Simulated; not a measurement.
# Li2MgZrO4: one candidate structure, part 4 of 4

Aim: relax Li2MgZrO4 from this start, YBi2ClO4 type (P4/mmm, No. 123), and see where it ends.

DFT PBE, scalar-relativistic, plane waves, PAW. The steps go on from the part before.

### Step 5. Full relaxation

input.yaml reads:

```yaml
crystal:
  lattice:
    - [3.67858176, 0.0, 0.0]
    - [0.0, 3.67858176, 0.0]
    - [0.0, 0.0, 5.6915885982]
  atoms:
    - { symbol: Li, position: [0.5, 0.5, 0.7613238131] }
    - { symbol: Li, position: [0.5, 0.5, 0.2386761869] }
    - { symbol: Mg, position: [0.0, 0.0, 0.0] }
    - { symbol: Zr, position: [0.0, 0.0, 0.5] }
    - { symbol: O, position: [0.5, 0.0, 0.7348200206] }
    - { symbol: O, position: [0.0, 0.5, 0.7348200206] }
    - { symbol: O, position: [0.5, 0.0, 0.2651799794] }
    - { symbol: O, position: [0.0, 0.5, 0.2651799794] }
basis:
  ecutwfc: 420
kpoints:
  mp_grid: { grid: [8, 8, 6] }
hamiltonian:
  xc: pbe
scf:
  occupations: { method: gaussian, width: 0.02 }
output:
  forces: true
  stress: true
  eigenvalues: true
relax:
  adjacent_minimum: "off"
  f_tol: 0.01
  max_steps: 80
  cell: { stress_tol: 0.05 }
```

Command:

```
dft run input.yaml --threads 1 --pin off --max-ram 2560MiB --backend cpu --events-out ev --progress --plain --runs-dir out
```

What it wrote:

```text
Warning: RAYON_NUM_THREADS=1 ignored (pool sized by the plan → 1); use --threads N
Engine: dft, aarch64-unknown-linux-gnu
Pseudopotentials: kind: paw
Pseudopotential: Li, paw, valence charge 3, recommended cutoff 420 eV (normal), Li.paw
Pseudopotential: Mg, paw, valence charge 10, recommended cutoff 420 eV (normal), Mg.paw
Pseudopotential: Zr, paw, valence charge 12, recommended cutoff 420 eV (normal), Zr.paw
Pseudopotential: O, paw, valence charge 6, recommended cutoff 420 eV (normal), O.paw
Functional definition: PBE
  parameter kappa = 0.804
  parameter beta = 0.06672455060314922
  exchange = pbe_x(kappa = kappa, mu = beta*pi^2/3)
  correlation = pbe_c(beta = beta)
Crystal: 8 atoms, lattice volume = 77.018 Å³
Basis set: ecut = 420 eV, 1523 PW (Γ), exchange–correlation on 50×50×80 points (8 copies of the dense FFT grid, shifted against one another)
Bands: 34, of which v1, the nominal top of the filled ones, is band 26 counted from 1 (25 counted from 0)
Symmetry: 16 space group operations
Space group: P4/mmm (ITA 123), of the structure as read, at distance tolerance 4.3e-5 Å
k-points: 60 of 384
Non-local potential: Li, projectors of the file, l = 0: 3, l = 1: 2, l = 2: 1
Non-local potential: Mg, projectors of the file, l = 0: 3, l = 1: 2, l = 2: 1
Non-local potential: Zr, projectors of the file, l = 0: 3, l = 1: 2, l = 2: 2, l = 3: 2
Non-local potential: O, projectors of the file, l = 0: 2, l = 1: 2, l = 2: 1
PAW form: soft (Blöchl's): semilocal exchange-correlation on the pseudo side does not see the compensation charge
PAW one-centre angular grid: Li, 110 points (default); XC on 64 Gauss nodes
PAW one-centre angular grid: Mg, 110 points (default); XC on 64 Gauss nodes
PAW one-centre angular grid: Zr, 590 points (default); XC on 64 Gauss nodes
PAW one-centre angular grid: O, 110 points (default); XC on 64 Gauss nodes
Initial density: superposition of atomic densities (neutral atoms: chi_scale 0, normalization atom), corrected by the library's trained network
Initial wavefunctions: pseudopotential atomic-orbital guess
Functional: x = pbe(κ = 0.804, μ = 0.2195149727645171), c = pbe(β = 0.06672455060314922)
SCF iter   1: F=—  HF=-8795.282013 eV  |F-HF|=—  |Δ(HF+E_count)|=         —  Δρ=3.77e-3  dr2=1.87e-2  ethr=1.77e-3  ⟨swp⟩=6.1  Hψ=8623  notcnv=0  defer=2
preconditioner: auto → Resta (q_TF=auto, 2.555 Å⁻¹)  ε∞=5.1  [insulator: Δε(μ)=1.794 eV  Ē_g=11.866 eV  σ=0.020 eV  W_gap=1.00  n_scr=20 (ndim 8)  ℏωp=23.9 eV  f_vac=0.015  D(μ)=0.00/eV (n_scr^D=0)  ε∞_Penn≈5.1]
SCF iter   2: F=—  HF=-8795.278766 eV  |F-HF|=—  |Δ(HF+E_count)|=   3.25e-3  Δρ=1.63e-3  dr2=2.55e-3  ethr=3.59e-5  ⟨swp⟩=2.6  Hψ=4003  notcnv=0  defer=87
SCF iter   3: F=—  HF=-8795.278767 eV  |F-HF|=—  |Δ(HF+E_count)|=   1.74e-6  Δρ=7.80e-4  dr2=8.45e-4  ethr=4.90e-6  ⟨swp⟩=2.3  Hψ=2984  notcnv=0  defer=87
SCF iter   4: F=—  HF=-8795.278880 eV  |F-HF|=—  |Δ(HF+E_count)|=   1.12e-4  Δρ=2.21e-4  dr2=8.87e-5  ethr=1.63e-6  ⟨swp⟩=2.0  Hψ=3036  notcnv=0  defer=87
SCF iter   5: F=—  HF=-8795.278243 eV  |F-HF|=—  |Δ(HF+E_count)|=   6.36e-4  Δρ=6.38e-5  dr2=2.49e-6  ethr=1.71e-7  ⟨swp⟩=2.0  Hψ=3321  notcnv=0  defer=87
SCF iter   6: F=—  HF=-8795.278245 eV  |F-HF|=—  |Δ(HF+E_count)|=   1.80e-6  Δρ=2.02e-5  dr2=3.14e-7  ethr=4.78e-9  ⟨swp⟩=2.0  Hψ=3275  notcnv=0  defer=87
SCF iter   7: F=-8795.278245 eV  HF=-8795.278245 eV  |F-HF|=2.13e-8  |Δ(HF+E_count)|=   2.30e-7  Δρ=5.23e-6  dr2=2.89e-8  ethr=1.92e-10  ⟨swp⟩=8.2  Hψ=8363  notcnv=0
SCF 1 converged in 7 iterations: F = -8795.278245 eV  dr2 = 2.89e-8
relax step   1: F+E_penalty+E_count = -8795.27824542 eV  Δ(F+E_penalty+E_count) = +0.000e0 eV  max|allowed force component| = 7.072e-3 eV/Å  Δτ_max = 0.0000 Å  P = +0.058 GPa  Ω = 77.018 Å³  (7 SCF iters, dr2 threshold 1.00e-7 eV, accepted)
Crystal: 8 atoms, lattice volume = 76.990 Å³
Initial density: handed on by an earlier stage of this run
Initial wavefunctions: those handed on with the density
iter 1 solved again at ethr=1.62e-8 eV; its pass at ethr=3.10e-3 eV (dr2=8.45e-6 eV) is discarded
SCF iter   1: F=—  HF=-8795.278976 eV  |F-HF|=—  |Δ(HF+E_count)|=         —  Δρ=1.79e-4  dr2=1.01e-5  ethr=1.62e-8  ⟨swp⟩=3.0  Hψ=10233  notcnv=0
preconditioner: auto → Resta (q_TF=auto, 2.556 Å⁻¹)  ε∞=5.1  [insulator: Δε(μ)=1.741 eV  Ē_g=11.824 eV  σ=0.020 eV  W_gap=1.00  n_scr=20 (ndim 8)  ℏωp=23.9 eV  f_vac=0.020  D(μ)=0.00/eV (n_scr^D=0)  ε∞_Penn≈5.1]
SCF iter   2: F=—  HF=-8795.278322 eV  |F-HF|=—  |Δ(HF+E_count)|=   6.54e-4  Δρ=9.30e-5  dr2=2.77e-6  ethr=1.62e-8  ⟨swp⟩=2.0  Hψ=3472  notcnv=0
SCF iter   3: F=—  HF=-8795.278321 eV  |F-HF|=—  |Δ(HF+E_count)|=   1.39e-7  Δρ=2.33e-5  dr2=4.46e-7  ethr=5.33e-9  ⟨swp⟩=2.9  Hψ=3787  notcnv=0
SCF iter   4: F=-8795.278321 eV  HF=-8795.278321 eV  |F-HF|=5.03e-9  |Δ(HF+E_count)|=   6.39e-8  Δρ=8.09e-6  dr2=4.46e-8  ethr=2.40e-10  ⟨swp⟩=4.0  Hψ=6530  notcnv=0
SCF 2 converged in 4 iterations: F = -8795.278321 eV  dr2 = 4.46e-8
relax step   2: F+E_penalty+E_count = -8795.27832131 eV  Δ(F+E_penalty+E_count) = -7.589e-5 eV  max|allowed force component| = 8.806e-3 eV/Å  Δτ_max = 0.0003 Å  P = +0.083 GPa  Ω = 76.990 Å³  energy of the carried Pulay correction = +7.868e-5 eV  (4 SCF iters, dr2 threshold 1.25e-7 eV, rejected (line search))
Crystal: 8 atoms, lattice volume = 77.012 Å³
iter 1 solved again at ethr=6.42e-9 eV; its pass at ethr=3.10e-3 eV (dr2=3.34e-6 eV) is discarded
SCF iter   1: F=—  HF=-8795.278975 eV  |F-HF|=—  |Δ(HF+E_count)|=         —  Δρ=1.01e-4  dr2=3.92e-6  ethr=6.42e-9  ⟨swp⟩=3.0  Hψ=10008  notcnv=0
preconditioner: auto → Resta (q_TF=auto, 2.555 Å⁻¹)  ε∞=5.1  [insulator: Δε(μ)=1.740 eV  Ē_g=11.822 eV  σ=0.020 eV  W_gap=1.00  n_scr=20 (ndim 8)  ℏωp=23.9 eV  f_vac=0.020  D(μ)=0.00/eV (n_scr^D=0)  ε∞_Penn≈5.1]
SCF iter   2: F=—  HF=-8795.278323 eV  |F-HF|=—  |Δ(HF+E_count)|=   6.52e-4  Δρ=5.33e-5  dr2=9.67e-7  ethr=6.42e-9  ⟨swp⟩=2.0  Hψ=3472  notcnv=0
SCF iter   3: F=—  HF=-8795.278323 eV  |F-HF|=—  |Δ(HF+E_count)|=   6.86e-8  Δρ=2.09e-5  dr2=2.75e-7  ethr=1.86e-9  ⟨swp⟩=2.0  Hψ=2955  notcnv=0
SCF iter   4: F=—  HF=-8795.278323 eV  |F-HF|=—  |Δ(HF+E_count)|=   4.49e-8  Δρ=4.25e-6  dr2=1.30e-8  ethr=5.30e-10  ⟨swp⟩=2.1  Hψ=2586  notcnv=0
SCF iter   5: F=—  HF=-8795.278323 eV  |F-HF|=—  |Δ(HF+E_count)|=  4.75e-10  Δρ=1.50e-6  dr2=2.13e-9  ethr=2.50e-11  ⟨swp⟩=2.4  Hψ=3243  notcnv=0
SCF iter   6: F=—  HF=-8795.278323 eV  |F-HF|=—  |Δ(HF+E_count)|=  1.06e-10  Δρ=6.25e-7  dr2=2.44e-10  ethr=4.09e-12  ⟨swp⟩=2.5  Hψ=3357  notcnv=0
SCF iter   7: F=-8795.278323 eV  HF=-8795.278323 eV  |F-HF|=1.46e-11  |Δ(HF+E_count)|=  1.84e-10  Δρ=1.42e-7  dr2=1.22e-11  ethr=1.00e-12  ⟨swp⟩=4.0  Hψ=6449  notcnv=0
SCF 3 converged in 7 iterations: F = -8795.278323 eV  dr2 = 1.22e-11
relax step   3: F+E_penalty+E_count = -8795.27832306 eV  Δ(F+E_penalty+E_count) = -7.764e-5 eV  max|allowed force component| = 2.848e-3 eV/Å  Δτ_max = 0.0008 Å  P = +0.047 GPa  Ω = 77.012 Å³  energy of the carried Pulay correction = +8.584e-6 eV  (7 SCF iters, accepted)
Crystal: 8 atoms, lattice volume = 77.033 Å³
iter 1 solved again at ethr=9.68e-10 eV; its pass at ethr=3.10e-3 eV (dr2=5.03e-7 eV) is discarded
SCF iter   1: F=—  HF=-8795.278896 eV  |F-HF|=—  |Δ(HF+E_count)|=         —  Δρ=4.87e-5  dr2=4.50e-7  ethr=9.68e-10  ⟨swp⟩=2.1  Hψ=8786  notcnv=0
preconditioner: auto → Resta (q_TF=auto, 2.555 Å⁻¹)  ε∞=5.1  [insulator: Δε(μ)=1.740 eV  Ē_g=11.820 eV  σ=0.020 eV  W_gap=1.00  n_scr=20 (ndim 8)  ℏωp=23.9 eV  f_vac=0.020  D(μ)=0.00/eV (n_scr^D=0)  ε∞_Penn≈5.1]
SCF iter   2: F=—  HF=-8795.278244 eV  |F-HF|=—  |Δ(HF+E_count)|=   6.52e-4  Δρ=2.66e-5  dr2=1.94e-7  ethr=8.65e-10  ⟨swp⟩=2.0  Hψ=3600  notcnv=0
SCF iter   3: F=—  HF=-8795.278244 eV  |F-HF|=—  |Δ(HF+E_count)|=   3.28e-8  Δρ=9.49e-6  dr2=4.47e-8  ethr=3.73e-10  ⟨swp⟩=2.0  Hψ=2982  notcnv=0
SCF iter   4: F=—  HF=-8795.278244 eV  |F-HF|=—  |Δ(HF+E_count)|=   3.52e-9  Δρ=3.39e-6  dr2=9.82e-9  ethr=8.59e-11  ⟨swp⟩=2.0  Hψ=2974  notcnv=0
SCF iter   5: F=-8795.278244 eV  HF=-8795.278244 eV  |F-HF|=1.45e-9  |Δ(HF+E_count)|=  3.11e-10  Δρ=1.53e-6  dr2=1.52e-9  ethr=1.26e-11  ⟨swp⟩=4.0  Hψ=6033  notcnv=0
SCF 4 converged in 5 iterations: F = -8795.278244 eV  dr2 = 1.52e-9
relax step   4: F+E_penalty+E_count = -8795.27824404 eV  Δ(F+E_penalty+E_count) = +7.902e-5 eV  max|allowed force component| = 6.007e-3 eV/Å  Δτ_max = 0.0005 Å  P = +0.022 GPa  Ω = 77.033 Å³  energy of the carried Pulay correction = -6.903e-5 eV  (5 SCF iters, dr2 threshold 6.55e-9 eV, accepted)
Initial wavefunctions: pseudopotential atomic-orbital guess (no wavefunctions were taken with the density)
iter 1 solved again at ethr=1.26e-8 eV; its pass at ethr=3.10e-3 eV (dr2=6.55e-6 eV) is discarded
SCF iter   1: F=—  HF=-8795.278916 eV  |F-HF|=—  |Δ(HF+E_count)|=         —  Δρ=1.52e-5  dr2=8.40e-8  ethr=1.26e-8  ⟨swp⟩=3.3  Hψ=14704  notcnv=0
SCF iter   2: F=—  HF=-8795.278265 eV  |F-HF|=—  |Δ(HF+E_count)|=   6.52e-4  Δρ=8.52e-6  dr2=3.47e-8  ethr=1.62e-10  ⟨swp⟩=3.0  Hψ=4094  notcnv=0
SCF iter   3: F=—  HF=-8795.278265 eV  |F-HF|=—  |Δ(HF+E_count)|=   1.16e-9  Δρ=4.31e-6  dr2=7.44e-9  ethr=6.68e-11  ⟨swp⟩=2.6  Hψ=2948  notcnv=0
SCF iter   4: F=—  HF=-8795.278265 eV  |F-HF|=—  |Δ(HF+E_count)|=   2.81e-9  Δρ=2.46e-6  dr2=2.68e-9  ethr=1.43e-11  ⟨swp⟩=1.4  Hψ=2616  notcnv=0
SCF iter   5: F=—  HF=-8795.278265 eV  |F-HF|=—  |Δ(HF+E_count)|=   1.84e-9  Δρ=4.53e-7  dr2=1.99e-10  ethr=5.16e-12  ⟨swp⟩=2.0  Hψ=3465  notcnv=0
SCF iter   6: F=-8795.278265 eV  HF=-8795.278265 eV  |F-HF|=1.82e-12  |Δ(HF+E_count)|=  4.37e-11  Δρ=1.54e-7  dr2=1.61e-11  ethr=1.00e-12  ⟨swp⟩=4.0  Hψ=6333  notcnv=0
SCF 5 converged in 6 iterations: F = -8795.278265 eV  dr2 = 1.61e-11
relax step   5: F+E_penalty+E_count = -8795.27826452 eV  Δ(F+E_penalty+E_count) = -2.048e-5 eV  max|allowed force component| = 6.036e-3 eV/Å  Δτ_max = 0.0000 Å  P = +0.023 GPa  Ω = 77.033 Å³  stress off target by 3.11e-2 GPa  SCF on the basis re-selected at this cell (its energy is not comparable with the rows above)  (6 SCF iters)
basis re-selected at this cell: Δ(F+E_penalty+E_count) = -2.048e-5 eV, ΔP = +0.001 GPa vs the last step (what re-selecting the basis moved, of the pressure what is left beyond the Pulay correction that the steps carried, after the strain that the cell walked since its last selection, with what the two solves' SCF thresholds leave and, on support functions, any second-order correction that the steps lacked; it is no measure of the basis error at this ecutwfc). This SCF's stress stands 3.11e-2 GPa from its target on what of the cell is left free (relax.cell.stress_tol is 5.00e-2 GPa) and its largest allowed force component is 6.04e-3 eV/Å (relax.f_tol is 1.00e-2 eV/Å): within both
SCF converged after 6 iterations
Free energy (F): -8795.278265 eV
Harris-Foulkes:  -8795.278265 eV  (|F-HF|=1.82e-12)
Internal energy: -8795.278265 eV  (E = F + TS)
E sigma→0 (E₀):  -8795.278265 eV
Fermi energy:    10.078085 eV
--- Per-component energies (eV) ---
  E_band       = -562.977746
  E_kinetic    = 1163.179219
  E_local      = -3470.318772  (includes V_loc(G=0)·N_el)
  E_nonlocal   = 296.866386
  E_hartree    = 1182.025250
  E_xc         = -513.679316
  E_vxc        = -641.141109  (∫ρ·V_xc dr)
  E_paw        = -3919.880168  (= ΣΔE_a)
  E_vpaw       = -275.623869  (= ΣTr[D̂ρ^β])
  E_aug_tail   = 0.009770  (compensation charges beyond the density's cutoff)
  E_ewald      = -3533.480634
  E_smearing   = -0.000000  (= −TS)
  E_closure    = 0.000000  (closes the sum)
  Σ components = -8795.278265   (vs F -8795.278265, Δ=0.00e0)
--- Forces (eV/Å), atoms counted from 1 ---
  atom   1  Li     0.00000000     0.00000000    -0.00003651
  atom   2  Li    -0.00000000    -0.00000000     0.00003651
  atom   3  Mg    -0.00000000     0.00000000     0.00000000
  atom   4  Zr    -0.00000000     0.00000000     0.00000000
  atom   5  O     -0.00000000     0.00000000     0.00603572
  atom   6  O     -0.00000000    -0.00000000     0.00603572
  atom   7  O      0.00000000    -0.00000000    -0.00603572
  atom   8  O      0.00000000     0.00000000    -0.00603572
  max |Σ_I F_I| component: 1.73e-18 eV/Å
--- Stress (GPa, compression-positive) ---
        0.031107      -0.000000      -0.000000
       -0.000000       0.031107      -0.000000
       -0.000000      -0.000000       0.007400
  P = ⅓ Tr σ = 0.0232 GPa (0.232 kbar)
--- Band table (eV; the first three rows and the last of 60) ---
  k-point 0: bands = ["-66.1517", "-39.8167", "-34.0178", "-34.0015", "-32.9389", "-32.8892", "-32.8892", "-18.0321", "-17.6992", "-17.6992", "-8.8007", "-7.7006", "-7.3471", "-6.7052", "3.1884", "4.1944", "4.1944", "4.9977", "4.9977", "5.2819", "7.4864", "8.0836", "8.0836", "8.2124", "8.2124", "8.5938", "10.9483", "12.1440", "12.6051", "15.2136", "15.8134", "15.8134", "16.7070", "17.8483"]
  k-point 1: bands = ["-66.1517", "-39.8168", "-34.0170", "-34.0023", "-32.9387", "-32.8892", "-32.8892", "-18.0338", "-17.6993", "-17.6993", "-8.7568", "-7.7554", "-7.3234", "-6.7347", "3.3875", "4.1405", "4.1405", "5.0713", "5.0713", "5.4063", "6.9976", "8.0507", "8.0507", "8.2381", "8.2381", "8.3839", "11.1347", "12.1459", "12.9701", "15.3400", "15.6774", "15.6774", "16.5291", "17.6755"]
  k-point 2: bands = ["-66.1517", "-39.8169", "-34.0150", "-34.0044", "-32.9382", "-32.8892", "-32.8892", "-18.0372", "-17.6993", "-17.6993", "-8.6514", "-7.8822", "-7.2672", "-6.8023", "3.9488", "4.0520", "4.0520", "5.2002", "5.2002", "5.7111", "5.9919", "7.9205", "7.9962", "7.9962", "8.2765", "8.2765", "11.3942", "12.1498", "13.7959", "15.4404", "15.4404", "15.5814", "16.0317", "17.4336"]
  k-point 59: bands = ["-66.1515", "-39.7955", "-34.0078", "-34.0007", "-32.9373", "-32.8924", "-32.8924", "-17.9601", "-17.9601", "-17.8984", "-7.8884", "-7.8884", "-7.4701", "-7.4701", "3.5718", "4.3553", "4.3950", "5.4870", "6.2994", "6.2994", "6.7145", "6.7145", "7.4535", "8.5434", "9.0265", "9.1407", "12.0915", "12.3309", "13.8454", "13.8454", "14.6569", "15.1872", "15.9487", "18.7506"]
--- Relaxed structure (4 steps of the walk, 3 accepted, 1 SCFs on fresh bases) ---
  F+E_penalty+E_count = -8795.27826452 eV   max|allowed force component| = 6.036e-3 eV/Å   (the final SCF, on the basis selected at the relaxed cell)
  cell:  # Å, volume = 77.0326 Å³
    - [3.679785992749246, -1.5610880509032377e-35, 2.0814490925950432e-35]
    - [5.2036268363441255e-36, 3.679785992749246, -5.2036268363441255e-36]
    - [4.830704586468924e-35, -8.051174366455773e-36, 5.688917109292584]
  atoms:
    - { symbol: Li, position: [0.5, 0.5, 0.7614943828987323] }
    - { symbol: Li, position: [0.5, 0.5, 0.23850561710126753] }
    - { symbol: Mg, position: [-3.2722015879324436e-36, 7.92486392918795e-37, -2.976437712037651e-22] }
    - { symbol: Zr, position: [-4.090252058042167e-36, -6.16094260301386e-36, 0.49999999999999994] }
    - { symbol: O, position: [0.5, 2.8376125681931045e-36, 0.7347267681761578] }
    - { symbol: O, position: [-5.7263545498241534e-36, 0.5, 0.7347267681761578] }
    - { symbol: O, position: [0.5, 2.8376125681931052e-36, 0.26527323182384194] }
    - { symbol: O, position: [-1.6361030872464465e-36, 0.5, 0.26527323182384194] }
```

It took 77 s on 1 thread of Arm Neoverse N1, shared host; peak memory 0.43 GiB.

Relaxation path:

```csv
step,energy from step 1 (eV/cell),largest force component (eV/Å),pressure (GPa),volume (Å³)
1,0.0000,0.0071,0.06,77.02
2,-0.0001,0.0088,0.08,76.99
3,-0.0001,0.0028,0.05,77.01
4,0.0000,0.0060,0.02,77.03
5,0.0000,0.0060,0.02,77.03
```

Step 1 is the start. Step 5 repeats the geometry before it on a plane-wave basis chosen anew for that cell, so its energy need not be comparable with the rows above. Step 2 was tried and not accepted.

|  | before | after | change |
| --- | --- | --- | --- |
| a (Å) | 3.679 | 3.680 | 0.0 % |
| b (Å) | 3.679 | 3.680 | 0.0 % |
| c (Å) | 5.692 | 5.689 | 0.0 % |
| volume (Å³/atom) | 9.63 | 9.63 | 0.0 % |
| shortest distance (Å) | 1.845 | 1.846 | 0.0 % |
| space group (0.01 Å) | P4/mmm | P4/mmm | same |

The run keeps the 16 symmetry operations of the start, so it could not have lowered the symmetry.

### Step 6. Changed: ecutrho_ratio 6, xc_grid 4, hubbard.sites [{species: Zr, l: d, u_eff: 2.0}], hubbard.double_counting amf

input.yaml reads:

```yaml
crystal:
  lattice:
    - [3.6797859927, 0.0, 0.0]
    - [0.0, 3.6797859927, 0.0]
    - [0.0, 0.0, 5.6889171093]
  atoms:
    - { symbol: Li, position: [0.5, 0.5, 0.7614943829] }
    - { symbol: Li, position: [0.5, 0.5, 0.2385056171] }
    - { symbol: Mg, position: [0.0, 0.0, 0.0] }
    - { symbol: Zr, position: [0.0, 0.0, 0.5] }
    - { symbol: O, position: [0.5, 0.0, 0.7347267682] }
    - { symbol: O, position: [0.0, 0.5, 0.7347267682] }
    - { symbol: O, position: [0.5, 0.0, 0.2652732318] }
    - { symbol: O, position: [0.0, 0.5, 0.2652732318] }
basis:
  ecutwfc: 420
  ecutrho_ratio: 6
  xc_grid: 4
kpoints:
  mp_grid: { grid: [8, 8, 6] }
hamiltonian:
  xc: pbe
  hubbard: { sites: [{ species: Zr, l: d, u_eff: 2.0 }], double_counting: amf }
scf:
  occupations: { method: gaussian, width: 0.02 }
output:
  forces: true
  eigenvalues: true
  stress: true
```

Command:

```
dft run input.yaml --threads 1 --pin off --max-ram 2560MiB --backend cpu --events-out ev --progress --plain --runs-dir out
```

What it wrote (excerpt; [...] marks lines left out):

```text
Warning: RAYON_NUM_THREADS=1 ignored (pool sized by the plan → 1); use --threads N
Li: projections on atomic orbitals take those of the free atom 1s2 2s1, of charge +0.00 (hamiltonian.pseudopotentials.projection_atoms); the dataset's partial waves leave at most 8.9e-11 of an orbital's norm unspanned inside its sphere
[...]
  atom   5  O      0.00000000     0.00000000     0.00704391
  atom   6  O      0.00000000     0.00000000     0.00704391
  atom   7  O      0.00000000     0.00000000    -0.00704391
  atom   8  O      0.00000000     0.00000000    -0.00704391
[...]
--- Stress (GPa, compression-positive) ---
        0.017673       0.000000       0.000000
        0.000000       0.017673       0.000000
        0.000000       0.000000       0.079835
  P = ⅓ Tr σ = 0.0384 GPa (0.384 kbar)
--- Band table (eV; the first three rows and the last of 60) ---
[...]
Occupation matrices written to <dir>
```

It took 25 s on 1 thread of Arm Neoverse N1, shared host; peak memory 0.68 GiB.

| run | ending | energy change | pressure (GPa) | gap (eV) | force (eV/Å) | cycles | time |
| --- | --- | --- | --- | --- | --- | --- | --- |
| step 5 | converged | 0 | 0.0 | 1.74 | 0.01 | - | 77 s |
| variant | converged | -2.7 meV/atom (Hubbard term changed: no physical gain or loss) | 0.0 | 1.82 | 0.01 | 9 | 25 s |

Changing the numerical grids, Hubbard U and double counting of the Hubbard term moves the energy by -2.7 meV/atom, and the gap on the mesh goes from 1.74 to 1.82 eV. The U term adds an energy of its own, so the shift says nothing about which run is better.

### Step 7. Results

This closing draws on all 4 parts. Changes of volume or cell count from the first structure of part 1.

Formation energies count from the elements, computed with the same settings in runs not shown here.

```
                          quantity                                                                      value
                              cell  a = 3.680 Å, b = 3.680 Å, c = 5.689 Å, α = 90.00°, β = 90.00°, γ = 90.00°
                       space group                                                           P4/mmm (No. 123)
                            volume                                                               9.63 Å³/atom
                   gap on the mesh                                                                    1.74 eV
formation energy from the elements                                                             -2.299 eV/atom
```

In words: The space group stayed P4/mmm, and from the first guess the volume went from 9.86 to 9.63 Å³/atom. With -2.30 eV/atom it lies under the elements, which doesn't yet make it stable against other compounds of them.
